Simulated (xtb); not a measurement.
# GFN1-xTB run of K2H2S2 ((KSH)2 ring)

What is the vertical singlet–triplet gap of K2H2S2 ((KSH)2 ring) at GFN1-xTB? 

The results are computed with xtb 6.7.1.

11 further runs of the same task are left out: 11 set aside as unsound or not needed.

### 1 The molecule

K2H2S2: 6 atoms, total charge 0, spin state singlet. Geometry: a GFN2-xTB relaxation, a rough one for these elements and not checked as a minimum.

Bond lengths: K1–S2 3.032 Å, S2–K3 3.035 Å, K1–S4 3.033 Å, K3–S4 3.033 Å, S2–H5 1.322 Å, S4–H6 1.322 Å. Angles: K1–S2–K3 88.9°, S2–K1–S4 89.9°, S2–K3–S4 89.8°, K1–S4–K3 89.0°, K1–S2–H5 108.0°, K3–S2–H5 107.9°, K1–S4–H6 107.8°, K3–S4–H6 108.0°.

### 2 Energy and gradient at GFN1-xTB

xtb.inp reads:

```
$chrg 0
$spin 0
$end
```

start.xyz reads:

```xyz
6
H2K2S2
K      0.930940    -1.589830     1.068310
S     -1.954730    -0.871920     0.477260
K     -0.970830     1.379220    -1.305140
S      1.839570     0.246350    -1.167620
H     -2.472070    -0.331820     1.567490
H      2.627110     1.168000    -0.640300
```

Command:

```bash
$ xtb start.xyz --grad --gfn1 --input xtb.inp -P 1 > out.txt
```

Standard output:

```text
* xtb version 6.7.1
[...]
[WARNING] Please study the warnings concerning your input carefully
-1- prog_main_parseArguments: The use of '--gfn1' is discouraged, please use '--gfn 1' next time
########################################################################
[...]
          :  # basis functions                  32          :
[...]
          :  # electrons                        16          :
[...]
          :  Hamiltonian                  GFN1-xTB          :
[...]
          :  net charge                          0          :
          :  unpaired electrons                  0          :
[...]
   *** convergence criteria satisfied after 11 iterations ***
[...]
         ::                     SUMMARY                     ::
         :::::::::::::::::::::::::::::::::::::::::::::::::::::
         :: total energy              -9.175248277369 Eh    ::
         :: gradient norm              0.020280566787 Eh/a0 ::
         :: HOMO-LUMO gap              2.663097626928 eV    ::
         ::.................................................::
         :: SCC energy                -9.197066824984 Eh    ::
         :: -> electrostatic           0.062855436445 Eh    ::
         :: repulsion energy           0.024097527235 Eh    ::
         :: dispersion energy         -0.002278979620 Eh    ::
         :: halogen bond corr.         0.000000000000 Eh    ::
         :: add. restraining           0.000000000000 Eh    ::
         :: total charge               0.000000000000 e     ::
         :::::::::::::::::::::::::::::::::::::::::::::::::::::
[...]
         8        2.0000           -0.3309268              -9.0050 (HOMO)
         9                         -0.2330597              -6.3419 (LUMO)
[...]
     #   Z sym  total        # sym  WBO       # sym  WBO       # sym  WBO
 ---------------------------------------------------------------------------
     1  19 K    1.049 --     2 S    0.468     4 S    0.468
     2  16 S    1.924 --     5 H    0.936     1 K    0.468     3 K    0.468
     3  19 K    1.049 --     4 S    0.468     2 S    0.468
     4  16 S    1.924 --     6 H    0.936     3 K    0.468     1 K    0.468
     5   1 H    0.983 --     2 S    0.936
     6   1 H    0.983 --     4 S    0.936
 ---------------------------------------------------------------------------
[...]
          | TOTAL ENERGY               -9.175248277369 Eh   |
          | GRADIENT NORM               0.020280566787 Eh/α |
          | HOMO-LUMO GAP               2.663097626928 eV   |
           -------------------------------------------------
[...]
```

Standard error:

```text
normal termination of xtb
```

It took 0.029 s on 1 thread of Intel Xeon Platinum 8488C (Sapphire Rapids), shared host.

### 3 The triplet, same level

.CHRG reads:

```
0
```

.UHF reads:

```
2
```

coord reads:

```
$coord angs
     0.9309400    -1.5898300     1.0683100  K
    -1.9547300    -0.8719200     0.4772600  S
    -0.9708300     1.3792200    -1.3051400  K
     1.8395700     0.2463500    -1.1676200  S
    -2.4720700    -0.3318200     1.5674900  H
     2.6271100     1.1680000    -0.6403000  H
$end
```

Command:

```bash
$ xtb coord --gfn1 --grad > out.txt
```

Standard output:

```text
* xtb version 6.7.1
[...]
[WARNING] Please study the warnings concerning your input carefully
-1- prog_main_parseArguments: The use of '--gfn1' is discouraged, please use '--gfn 1' next time
########################################################################
[...]
          :  # basis functions                  32          :
[...]
          :  # electrons                        16          :
[...]
          :  Hamiltonian                  GFN1-xTB          :
[...]
          :  net charge                          0          :
          :  unpaired electrons                  2          :
[...]
   *** convergence criteria satisfied after 11 iterations ***
[...]
         ::                     SUMMARY                     ::
         :::::::::::::::::::::::::::::::::::::::::::::::::::::
         :: total energy              -9.054923262214 Eh    ::
         :: gradient norm              0.020634799600 Eh/a0 ::
         :: HOMO-LUMO gap              0.713048770979 eV    ::
         ::.................................................::
         :: SCC energy                -9.076741809829 Eh    ::
         :: -> electrostatic           0.019871814912 Eh    ::
         :: repulsion energy           0.024097527235 Eh    ::
         :: dispersion energy         -0.002278979620 Eh    ::
         :: halogen bond corr.         0.000000000000 Eh    ::
         :: add. restraining           0.000000000000 Eh    ::
         :: total charge              -0.000000000001 e     ::
         :::::::::::::::::::::::::::::::::::::::::::::::::::::
[...]
         9        1.0000           -0.2361086              -6.4248 (HOMO)
        10        0.0000           -0.2099046              -5.7118 (LUMO)
[...]
     #   Z sym  total        # sym  WBO       # sym  WBO       # sym  WBO
 ---------------------------------------------------------------------------
     1  19 K    1.121 --     3 K    0.399     2 S    0.313     4 S    0.312
     2  16 S    1.950 --     5 H    0.930     4 S    0.392     1 K    0.313
                             3 K    0.312
     3  19 K    1.120 --     1 K    0.399     4 S    0.312     2 S    0.312
     4  16 S    1.950 --     6 H    0.930     2 S    0.392     1 K    0.312
                             3 K    0.312
     5   1 H    1.029 --     2 S    0.930
     6   1 H    1.029 --     4 S    0.930
 ---------------------------------------------------------------------------
[...]
          | TOTAL ENERGY               -9.054923262214 Eh   |
          | GRADIENT NORM               0.020634799600 Eh/α |
          | HOMO-LUMO GAP               0.713048770979 eV   |
           -------------------------------------------------
[...]
```

Standard error:

```text
normal termination of xtb
```

Run time: 0.029 s. Hardware: 1 thread of Intel Xeon Platinum 8488C (Sapphire Rapids), shared host.

### 4 Summary of results

At GFN1-xTB:

| quantity | value |
| --- | --- |
| singlet: total energy | -9.17525 Eh |
| singlet: dipole moment | 2.37 D |
| singlet: HOMO energy | -9.01 eV |
| singlet: LUMO energy | -6.34 eV |
| singlet: HOMO–LUMO gap | 2.66 eV |
| singlet: dispersion energy | -5.98 kJ/mol |
| singlet: largest force on an atom | 0.577 eV/Å |
| triplet: total energy | -9.05492 Eh |
| triplet: dipole moment | 0.43 D |
| triplet: HOMO energy (partly filled) | -6.42 eV |
| triplet: LUMO energy | -5.71 eV |
| triplet: dispersion energy | -5.98 kJ/mol |
| triplet: largest force on an atom | 0.507 eV/Å |
| vertical energy of the triplet above the singlet | 3.274 eV |

What this shows: The method runs without spin polarisation, so open shells lack the exchange term that lowers high spin: such gaps come out too high and can have the wrong sign. The largest force (singlet) is 0.58 eV/Å: the shape isn't a stationary point for this species at this level. At this shape the triplet lies 3.27 eV (76 kcal/mol) above the singlet. Mulliken charges (singlet) run from -0.54 on S4 to +0.43 on K3. Mulliken charges (triplet) run from -0.31 on S4 to +0.20 on K1.
